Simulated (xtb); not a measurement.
# C2H5BrGe (SMILES C=[CH][GeH2][Br]): GFN1-xTB

Wanted: a geometry optimisation of C2H5BrGe. 

The results are computed with xtb 6.7.1.

4 further runs of the same task are left out: 4 set aside as unsound or not needed.

### 1 Starting point

The species is C2H5BrGe (9 atoms), meant as a singlet with charge 0. SMILES: `C=[CH][GeH2][Br]`. Geometry: a GFN2-xTB relaxation, a rough one for these elements and not checked as a minimum. This is one conformer, not always the lowest. The run starts from this shape.

Bond lengths: C1–C2 1.323 Å, C2–Ge3 1.959 Å, Ge3–Br4 2.280 Å, C1–H5 1.080 Å, C1–H6 1.079 Å, C2–H7 1.082 Å, Ge3–H8 1.512 Å, Ge3–H9 1.512 Å. Some angles: C1–C2–Ge3 123.0°, C2–Ge3–Br4 109.0°, C1–C2–H7 120.1°, Ge3–C2–H7 116.9°, C2–C1–H5 121.7°, C2–C1–H6 122.4°, C2–Ge3–H8 112.8°, C2–Ge3–H9 114.3°, Br4–Ge3–H8 105.9°, Br4–Ge3–H9 104.3°.

### 2 A structure relaxation at GFN1-xTB

Input file struc.xyz:

```xyz
9
C2H5BrGe
C     -0.317490     1.562620    -0.169100
C      0.481070     0.540900    -0.430600
Ge     0.233190    -1.235730     0.356950
Br    -1.815230    -2.036170    -0.245370
H     -1.155530     1.469960     0.506300
H     -0.180600     2.534120    -0.619180
H      1.307570     0.660200    -1.118540
H      1.237670    -2.246860    -0.149260
H      0.209360    -1.249040     1.868800
```

The run is started by

```
xtb --gfn 1 --opt vtight -P 1 -- struc.xyz | tee out.txt
```

The log of the run:

```text
* xtb version 6.7.1
[...]
          :  # basis functions                  38          :
[...]
          :  # electrons                        24          :
[...]
          :  Hamiltonian                  GFN1-xTB          :
[...]
          :  net charge                          0          :
          :  unpaired electrons                  0          :
[...]
   *** convergence criteria satisfied after 13 iterations ***
[...]
   *** GEOMETRY OPTIMIZATION CONVERGED AFTER 58 ITERATIONS ***
[...]
   *** convergence criteria satisfied after 3 iterations ***
[...]
         ::                     SUMMARY                     ::
         :::::::::::::::::::::::::::::::::::::::::::::::::::::
         :: total energy             -12.489265492651 Eh    ::
         :: gradient norm              0.000036014441 Eh/a0 ::
         :: HOMO-LUMO gap              4.900766584556 eV    ::
         ::.................................................::
         :: SCC energy               -12.620311573610 Eh    ::
         :: -> electrostatic           0.010242883575 Eh    ::
         :: repulsion energy           0.134320668638 Eh    ::
         :: dispersion energy         -0.003274587680 Eh    ::
         :: halogen bond corr.         0.000000000000 Eh    ::
         :: add. restraining           0.000000000000 Eh    ::
         :: total charge              -0.000000000000 e     ::
         :::::::::::::::::::::::::::::::::::::::::::::::::::::
[...]
        12        2.0000           -0.4433111             -12.0631 (HOMO)
        13                         -0.2632113              -7.1623 (LUMO)
[...]
     #   Z sym  total        # sym  WBO       # sym  WBO       # sym  WBO
 ---------------------------------------------------------------------------
     1   6 C    3.994 --     2 C    1.917     6 H    0.976     5 H    0.973
                             3 Ge   0.104
     2   6 C    3.970 --     1 C    1.917     3 Ge   1.003     7 H    0.960
     3  32 Ge   4.371 --     4 Br   1.384     2 C    1.003     8 H    0.919
                             9 H    0.919     1 C    0.104
     4  35 Br   1.474 --     3 Ge   1.384
     5   1 H    1.010 --     1 C    0.973
     6   1 H    1.008 --     1 C    0.976
     7   1 H    1.005 --     2 C    0.960
     8   1 H    0.998 --     3 Ge   0.919
     9   1 H    0.998 --     3 Ge   0.919
 ---------------------------------------------------------------------------
[...]
          | TOTAL ENERGY              -12.489265492651 Eh   |
          | GRADIENT NORM               0.000036014441 Eh/α |
          | HOMO-LUMO GAP               4.900766584556 eV   |
           -------------------------------------------------
[...]
```

Standard error:

```text
normal termination of xtb
```

It also wrote xtbopt.xyz:

```text
9
 energy: -12.489265492651 gnorm: 0.000036014441 xtb: 6.7.1
C           -0.41484892772733        1.46177625704638       -0.45950881529836
C            0.53013930988118        0.61120789149317       -0.06602730025057
Ge           0.27117101429479       -1.24829825661549        0.37802236826431
Br          -1.96447251019962       -1.80659016884387        0.11902872528254
H           -1.45311518947755        1.17097890070095       -0.56863780295592
H           -0.20070062545833        2.49801320215121       -0.69450705571553
H            1.54634230373590        0.98997983286138        0.01606573494173
H            1.05061237908141       -2.14057832889511       -0.50596186444968
H            0.63488224586956       -1.53648932989881        1.78152601018166
```

Run time: 0.33 s. Hardware: 1 thread of Intel Xeon 6975P-C (Granite Rapids), shared host.

The path in brief:

```csv
step,energy from the first frame kept (eV)
0,0.0000
3,-0.0530
6,-0.0533
9,-0.0533
12,-0.0534
15,-0.0534
18,-0.0536
21,-0.0533
24,-0.0541
27,-0.0552
30,-0.0590
33,-0.0682
36,-0.0885
39,-0.0998
42,-0.1043
45,-0.1071
48,-0.1080
51,-0.1084
54,-0.1086
57,-0.1086
```

After the run. Bond lengths: C1–C2 1.331 Å, C2–Ge3 1.929 Å, Ge3–Br4 2.319 Å, C1–H5 1.084 Å, C1–H6 1.084 Å, C2–H7 1.088 Å, Ge3–H8 1.478 Å, Ge3–H9 1.478 Å. Some angles: C1–C2–Ge3 126.1°, C2–Ge3–Br4 109.6°, C1–C2–H7 117.6°, Ge3–C2–H7 116.3°, C2–C1–H5 122.6°, C2–C1–H6 122.3°, C2–Ge3–H8 111.9°, C2–Ge3–H9 111.9°, Br4–Ge3–H8 107.2°, Br4–Ge3–H9 107.2°.

### 3 Results

Level: GFN1-xTB.

| quantity | value |
| --- | --- |
| total energy at the end | -12.48927 Eh |
| dipole moment | 2.52 D |
| HOMO energy | -12.06 eV |
| LUMO energy | -7.16 eV |
| HOMO–LUMO gap | 4.90 eV |
| dispersion energy | -8.60 kJ/mol |

**Reading.** At the final geometry: Bond lengths: C1–C2 1.331 Å, C2–Ge3 1.929 Å, Ge3–Br4 2.319 Å, C1–H5 1.084 Å, C1–H6 1.084 Å, C2–H7 1.088 Å, Ge3–H8 1.478 Å, Ge3–H9 1.478 Å. Some angles: C1–C2–Ge3 126.1°, C2–Ge3–Br4 109.6°, C1–C2–H7 117.6°, Ge3–C2–H7 116.3°, C2–C1–H5 122.6°, C2–C1–H6 122.3°, C2–Ge3–H8 111.9°, C2–Ge3–H9 111.9°, Br4–Ge3–H8 107.2°, Br4–Ge3–H9 107.2°. The optimisation took 58 steps and changed the energy by -0.109 eV. Mulliken charges run from -0.09 on C2 to +0.18 on Ge3.
